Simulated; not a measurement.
# AgClO4 (I-42m): equation of state with a fit from a Python script

Where is the equilibrium volume of AgClO4 (I-42m), and how stiff is it? A script is to give an equation of state with a fit; the system is AgClO4 (I-42m).

All numbers are computed with an electronic-structure code, driven from Python. Level of theory: DFT PBEsol, plane waves, PAW.

### 1 The structure

Symmetry: I-42m, No. 121, tetragonal system. The conventional cell has a = 4.976 Å, b = 4.976 Å, c = 6.746 Å, α = 90.00°, β = 90.00°, γ = 90.00°. Around Ag (site symmetry -42m) lie 8 O at 2.50 to 2.78 Å. Cl (site symmetry -42m) is surrounded by 4 O at 1.44 Å. O (site symmetry m) has 1 Cl at 1.44 Å as nearest neighbours.

The script holds or builds the structure itself.

### 2 The code

Contents of eos_agclo4.py:

```python
"""Equation of state of AgClO4."""

import warnings

import dft as az
import numpy as np
from pymatgen.analysis.eos import EOS

VECTORS = np.array([
    [-2.488, 2.488, 3.373],
    [2.488, -2.488, 3.373],
    [2.488, 2.488, -3.373],
])
SITES = [
    ("Ag", (0.5, 0.5, 0.0)),
    ("Cl", (0.0, 0.0, 0.0)),
    ("O", (0.2912, 0.2912, 0.3306)),
    ("O", (0.7088, 0.0394, 0.0)),
    ("O", (0.9606, 0.9606, 0.6694)),
    ("O", (0.0394, 0.7088, 0.0)),
]


def build(cell):
    crystal = az.Crystal(lattice=az.Lattice.of(cell))
    for symbol, position in SITES:
        crystal = crystal.atom(symbol, position)
    return crystal

warnings.simplefilter("ignore", az.DeckWarning)

# uniform scaling of the cell
volumes, energies = [], []
for scale in np.linspace(0.95, 1.07, 5):
    cell = VECTORS * scale ** (1 / 3)
    base = build(cell).calculation()
    base = base.functional("pbesol")
    base = base.pseudopotentials("paw").basis(17 * az.Ha)
    base = base.occupations(az.OccupationsMethod.METHFESSEL_PAXTON, width=0.15)
    base = base.kpoints(8, 8, 8)
    report = base.run(threads=1).report
    volumes.append(abs(np.linalg.det(cell)) / len(SITES))
    energies.append(report["free_energy_ev"] / len(SITES))
    print(f"V = {volumes[-1]:8.4f} A^3/atom  F = {energies[-1]:.5f} eV/atom")

for form in ["birch_murnaghan", "murnaghan"]:
    fit = EOS(eos_name=form).fit(volumes, energies)
    print(f"{form:18s} V0 {fit.v0:8.4f} A^3/atom  B0 {fit.b0_GPa:7.1f} GPa  B1 {fit.b1:5.2f}")
```

### 3 The run

On the command line:

```bash
$ python eos_agclo4.py
```

Output:

```text
V =  13.2236 A^3/atom  F = -1802.69042 eV/atom
V =  13.6412 A^3/atom  F = -1802.71133 eV/atom
V =  14.0588 A^3/atom  F = -1802.72151 eV/atom
V =  14.4764 A^3/atom  F = -1802.72263 eV/atom
V =  14.8939 A^3/atom  F = -1802.71613 eV/atom
birch_murnaghan    V0  14.3220 A^3/atom  B0   106.7 GPa  B1  4.84
murnaghan          V0  14.3223 A^3/atom  B0   106.6 GPa  B1  4.73
```

Run time: 61 s. Hardware: 1 thread of Arm Neoverse V2, shared host; peak memory 0.55 GiB.

Lines on the test bed's own set-up are left out of the output.

### 4 The runs side by side

From the records of these 5 runs:

```tsv
run	volume (Å³/atom)	energy from run 4 (meV/atom)	SCF cycles	CPU time (s)
1	13.224	32.21	7	12
2	13.641	11.30	7	11
3	14.059	1.13	7	11
4	14.476	0.00	7	12
5	14.894	6.50	7	12
```

### 5 Outcome

| quantity | value |
| --- | --- |
| runs compared | 5 |
| range of energy | 32.21 meV/atom |
| lowest point, volume (Å³/atom) | 14.476 |
| equilibrium volume (fit) | 14.32 Å³/atom |
| bulk modulus (fit) | 107 GPa |

A third-order Birch-Murnaghan fit through the 5 points has its minimum at 14.32 Å³ an atom, 2.9 % above the typed cell, with a bulk modulus of 107 GPa and dB/dP = 4.8. From that minimum the energy rises by 32.8 meV an atom on the compressed side and 7.0 meV on the expanded side. Shape and fractional positions are held along the curve, so the bulk modulus is an upper value where they are free to relax.
